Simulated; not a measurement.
Write the native input for the program that does the following.

```
Task                : single point
Functional          : PBEsol
Potentials or basis : all-electron LAPW, scalar-relativistic
Cutoff              : 209 eV (chosen from the basis error)
Basis error allowed : 0.002 eV/atom
k mesh              : 7 × 7 × 7
Occupations         : gaussian, width 0.02 eV
Spin                : no spin polarisation
```

Crystal: RaF2.

```
Ra F
1.0
     0.00000    3.18400    3.18400
     3.18400    0.00000    3.18400
     3.18400    3.18400    0.00000
Ra F
1 2
Direct
  0.00296 0.01703 0.99597
  0.73679 0.75213 0.74579
  0.27789 0.24325 0.26870
```

The cell isn't the ideal one: atoms moved at random, drawn with an rms of 0.15 Å.

One way to write it, as run:

input.yaml

```yaml
crystal:
  lattice:
    - [0.0, 3.184, 3.184]
    - [3.184, 0.0, 3.184]
    - [3.184, 3.184, 0.0]
  atoms:
    - { symbol: Ra, position: [0.002962, 0.017028, -0.004027] }
    - { symbol: F, position: [0.736792, 0.752126, 0.745789] }
    - { symbol: F, position: [0.277892, 0.243246, 0.268702] }
kpoints:
  mp_grid: { grid: [7, 7, 7] }
scf:
  occupations: { method: gaussian, width: 0.02 }
hamiltonian:
  xc: pbesol
  pseudopotentials: { kind: all_electron, lapw: { basis_error: 0.002 } }
output:
  forces: true
  stress: true
  eigenvalues: true
```

Potentials or basis: all-electron LAPW, scalar-relativistic.

Run with:

```sh
$ dft run input.yaml --threads 2 --pin off --max-ram 6144MiB --backend cpu --events-out ev --progress --plain --runs-dir out
```

It gave:

- Pressure: -0.6 GPa
- Largest force: 0.438 eV/Å
- Band gap on the k mesh: 5.83 eV, indirect (least direct gap 5.91 eV)

Caveat: spin-orbit coupling is left out, which moves the levels of the heavy elements; an odd mesh through Γ misses points on the zone boundary, where band edges often lie.

Run time: 54 s on 2 threads of Intel(R) Xeon(R) Platinum 8375C CPU @ 2.90GHz (Ice Lake), with other jobs on the host, peak memory 0.65 GiB.
